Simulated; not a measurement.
# interstitial Na in Ti: molecular dynamics, part 3 of 3

Aim: see whether the interstitial stays in its void or moves on. The start is relaxed first. Runs: 130 steps of 2 fs at constant energy, with velocities drawn for 3000 K; 190 steps of 3 fs under a Nosé-Hoover thermostat at 2100 K. The host cell (hcp) has 12 atoms; the extra atom is the last.

DFT LDA, plane waves, PAW, scalar-relativistic, no spin polarisation.

## (11) Positions and forces

Positions (Å) and forces (eV/Å):

```xyz
13
Lattice="5.900 0.000 0.000 -4.425 7.664 0.000 0.000 0.000 4.685" Properties=species:S:1:pos:R:3:forces:R:3 pbc="T T T" time_fs=72.0 T=1503 dE=1.6078
Ti    0.403   -0.182    0.037    0.306    0.431   -0.536
Ti   -0.047    1.746    2.350    0.065   -0.082   -1.204
Ti   -1.640    2.695   -0.129   -0.066   -0.615   -0.511
Ti   -1.304    4.120    2.169    0.402   -0.659   -0.790
Ti   -3.796    4.320    0.928    0.381   -0.534    0.322
Ti   -2.536    7.094    2.139   -0.993   -0.197   -0.675
Ti    3.679    0.105   -0.586   -1.214    1.435    1.157
Ti    3.028    1.772    1.666   -1.048    0.442    1.192
Ti    0.992    2.370   -0.331    1.347   -0.553    1.131
Ti    1.300    4.463    3.034    0.332    0.777    0.202
Ti    0.178    5.547    0.476   -0.209   -1.195   -0.576
Ti    0.075    7.188    2.095    1.403   -0.938    0.140
Na   -2.047    5.216    4.134   -0.708    1.686    0.149
13
Lattice="5.900 0.000 0.000 -4.425 7.664 0.000 0.000 0.000 4.685" Properties=species:S:1:pos:R:3:forces:R:3 pbc="T T T" time_fs=144.0 T=2151 dE=2.5345
Ti    0.516    0.365   -0.448   -1.758   -0.531   -0.121
Ti   -0.046    2.110    2.018   -0.055   -0.388    1.321
Ti   -1.676    2.275    0.010    2.207    0.508   -0.418
Ti   -1.710    4.126    2.426    0.650    0.436    0.639
Ti   -3.354    3.741    0.782    0.244    2.112    0.634
Ti   -3.032    6.724    2.199    0.597    0.563   -0.417
Ti    3.346    0.246   -0.474    1.131   -0.448    0.211
Ti    2.761    1.781    2.490    0.190   -0.508   -1.893
Ti    1.447    2.338   -0.112   -1.755   -0.020   -0.546
Ti    1.099    4.640    2.835    0.434   -0.594   -1.477
Ti    0.618    5.341    0.133   -0.899    0.391    1.016
Ti    0.511    7.200    1.777   -1.624    0.369    0.855
Na   -2.349    5.938    4.573    0.639   -1.891    0.197
13
Lattice="5.900 0.000 0.000 -4.425 7.664 0.000 0.000 0.000 4.685" Properties=species:S:1:pos:R:3:forces:R:3 pbc="T T T" time_fs=213.0 T=2894 dE=1.8672
Ti   -0.114    0.148   -0.716    1.481   -0.127    0.921
Ti   -0.081    1.960    2.086   -0.775   -0.858   -0.250
Ti   -0.783    2.697   -0.120   -1.434    0.598   -0.229
Ti   -1.672    4.238    2.810    0.573   -0.248   -0.269
Ti   -2.742    3.704    1.045   -0.566   -0.254   -0.783
Ti   -3.094    6.931    1.963   -1.279   -0.126    0.392
Ti    3.331    0.255   -0.120   -0.293    2.538   -0.575
Ti    2.572    1.479    2.323    1.019    0.940    0.291
Ti    1.352    2.606   -0.231    1.389   -0.700   -0.456
Ti    1.200    4.487    2.337   -0.629    0.280    1.833
Ti    0.649    5.335    0.201    0.310   -0.263   -1.206
Ti   -0.322    7.100    2.001    1.435   -0.886    1.127
Na   -1.973    5.831    4.693   -1.230   -0.895   -0.798
13
Lattice="5.900 0.000 0.000 -4.425 7.664 0.000 0.000 0.000 4.685" Properties=species:S:1:pos:R:3:forces:R:3 pbc="T T T" time_fs=285.0 T=1676 dE=2.0970
Ti   -0.134    0.025   -0.286   -1.023    1.477   -0.997
Ti   -0.298    1.494    2.022    0.999    1.304    0.374
Ti   -0.563    3.073   -0.039   -0.198   -0.858    0.261
Ti   -1.517    4.198    2.669   -0.299   -1.396    0.054
Ti   -2.777    3.781    0.973   -0.181    1.182   -0.494
Ti   -3.670    7.102    1.880    1.386   -1.552    0.760
Ti    3.320    1.214    0.030    1.396   -3.044    0.205
Ti    3.170    1.516    2.296   -1.349   -0.425   -0.019
Ti    1.734    2.467   -0.637   -1.815    0.422    0.235
Ti    1.115    4.338    2.377    0.441   -0.013   -0.267
Ti    0.599    5.222    0.059   -0.568    0.311    0.612
Ti   -0.398    6.439    2.439    0.221    2.072   -0.992
Na   -2.567    5.978    4.267    0.990    0.520    0.268
13
Lattice="5.900 0.000 0.000 -4.425 7.664 0.000 0.000 0.000 4.685" Properties=species:S:1:pos:R:3:forces:R:3 pbc="T T T" time_fs=357.0 T=1799 dE=1.1356
Ti   -0.190    0.441   -0.569    0.510   -1.603    0.750
Ti    0.138    1.582    2.055   -1.090    0.070   -1.036
Ti   -0.839    2.996    0.397   -0.054   -0.695   -0.584
Ti   -1.644    3.865    2.683    0.197    0.942    0.281
Ti   -3.008    4.273    0.238   -0.368    0.520    0.494
Ti   -3.430    6.397    2.074   -0.318    0.440   -0.515
Ti    3.669    0.535    0.342    0.815    2.984    0.139
Ti    2.820    1.564    2.249    0.773    0.379    0.291
Ti    1.556    2.287   -0.446    0.113    0.443    0.975
Ti    1.225    4.233    2.518   -0.190   -0.422   -0.766
Ti    0.298    5.382    0.023    0.589    0.265    0.222
Ti   -0.231    6.924    2.208    0.897   -1.599    0.336
Na   -2.113    6.795    4.293   -1.872   -1.722   -0.587
13
Lattice="5.900 0.000 0.000 -4.425 7.664 0.000 0.000 0.000 4.685" Properties=species:S:1:pos:R:3:forces:R:3 pbc="T T T" time_fs=426.0 T=1796 dE=0.3299
Ti    0.122   -0.191   -0.568    0.384    1.185    0.572
Ti   -0.126    1.474    2.054    0.021   -0.572    1.099
Ti   -1.203    3.217    0.420    0.441    0.497    0.036
Ti   -1.421    4.106    2.788   -0.646    0.108   -0.696
Ti   -3.445    4.623   -0.206    1.299   -0.839   -0.291
Ti   -3.208    6.083    1.798   -0.219    1.128    0.512
Ti    3.897    0.980    0.319   -0.121   -0.365   -0.294
Ti    2.767    1.841    2.542    0.484   -0.065   -0.117
Ti    1.402    2.339    0.090   -0.367   -0.670   -0.705
Ti    1.132    3.881    2.335   -0.198    0.442   -0.383
Ti    0.303    5.483   -0.004   -0.828   -1.217    1.057
Ti    0.019    6.645    2.280    0.008    0.187   -0.840
Na   -1.856    6.787    4.134   -0.258    0.181    0.049
13
Lattice="5.900 0.000 0.000 -4.425 7.664 0.000 0.000 0.000 4.685" Properties=species:S:1:pos:R:3:forces:R:3 pbc="T T T" time_fs=498.0 T=1420 dE=2.0567
Ti    0.297   -0.338    0.065   -1.543   -0.002   -0.934
Ti   -0.513    1.261    2.571    1.247    0.629   -0.913
Ti   -1.302    3.266    0.288   -0.172    0.226   -0.125
Ti   -1.647    4.527    2.361    0.959   -0.618   -0.070
Ti   -3.182    4.526   -0.592   -1.941    0.537    1.554
Ti   -3.122    6.524    1.737    0.481   -0.395    0.027
Ti    4.176    1.350    0.145   -1.265   -3.552    1.002
Ti    2.847    2.169    2.797   -0.016   -1.028   -1.215
Ti    0.951    2.101    0.025    1.168    0.709    0.318
Ti    1.236    3.740    2.116   -0.545    0.648    0.161
Ti    0.001    4.997    0.185    1.455    0.961   -0.920
Ti    0.435    6.338    2.242   -0.832    0.558    0.720
Na   -1.721    6.828    3.939    1.005    1.327    0.396
13
Lattice="5.900 0.000 0.000 -4.425 7.664 0.000 0.000 0.000 4.685" Properties=species:S:1:pos:R:3:forces:R:3 pbc="T T T" time_fs=570.0 T=2340 dE=1.4458
Ti   -0.005   -0.661    0.297    1.155    0.786   -0.184
Ti   -0.144    1.847    2.526   -0.305   -0.954    0.024
Ti   -1.839    2.783   -0.146    0.858   -0.153   -0.550
Ti   -1.404    4.517    1.924   -0.800   -0.153    0.387
Ti   -3.408    4.837   -0.088    1.211   -0.751   -0.506
Ti   -2.563    7.027    1.800   -1.913   -1.095   -1.105
Ti    4.101    0.218    0.950   -0.182    0.391   -0.735
Ti    2.816    1.941    2.050   -0.117    1.299    1.174
Ti    1.247    2.098    0.159   -0.977    0.866   -0.486
Ti    1.163    4.104    2.173    1.534   -0.221   -0.255
Ti   -0.061    4.865   -0.377   -1.670   -0.492    1.317
Ti    0.405    6.565    2.711    0.674    0.536   -0.172
Na   -1.997    7.495    3.854    0.531   -0.061    1.091
```

Reading of run 2. Against a set 2100 K the second half averages 1870 K with a spread of 473 K (in equilibrium 13 atoms would scatter by about 495 K, over a far longer run). The conserved energy strays from its start by at most 0.50 meV/atom, 0.2 % of the mean kinetic energy, so a step of 3 fs is short enough over this time. The atom that moves most swings out by 1.86 Å (the median distance to the nearest neighbour, bonds to H left out, is 2.46 Å), and none ends a neighbour distance from its start. The interstitial Na13 strays up to 1.57 Å from where this run began and ends 1.57 Å from it (the host's drift taken out).

## (12) Outcome

The summary covers parts 1 to 3.

| quantity | value |
| --- | --- |
| relaxation of the start | 5 moves, 6.591 eV lower |
| run 1: length | 130 steps of 2 fs |
| run 1: temperature, first and last step | 3000 and 1872 K |
| run 1: temperature, second half | mean 1622 K, from 1104 to 1979 K |
| run 1: potential energy, second half | +165 meV/atom from this run's first step |
| run 1: largest change of the total energy | 0.39 meV/atom |
| run 1: mean square displacement, second half | Na 0.439, Ti 0.328 Å² |
| run 2: length | 190 steps of 3 fs |
| run 2: temperature, first and last step | 2100 and 2340 K |
| run 2: temperature, second half | mean 1870 K, from 1173 to 2897 K |
| run 2: potential energy, second half | +91 meV/atom from this run's first step |
| run 2: largest change of the conserved energy | 0.50 meV/atom |
| run 2: mean square displacement, second half | Na 1.0, Ti 0.776 Å² |

Mean temperatures of the second halves: 1622 K, 1870 K. In the last run: the interstitial Na13 strays up to 1.57 Å from where this run began and ends 1.57 Å from it (the host's drift taken out). Averages from a run of 570 fs with 13 atoms are rough. Accuracy level and mesh were kept low to afford the steps.

Wall-clock times with 13 atoms in the input: LDA relaxation, 52 s; LDA dynamics run (2 runs), 12 to 20 min each. They ran on one thread of Intel Xeon Platinum 8488C (Sapphire Rapids). Launch command: `dft run input.yaml --threads 1 --pin off --max-ram 3072MiB --backend cpu --events-out ev --progress --plain --runs-dir out`. The times give a sense of scale, and aren't a controlled comparison. The machines were shared with other jobs. The program was a development build.
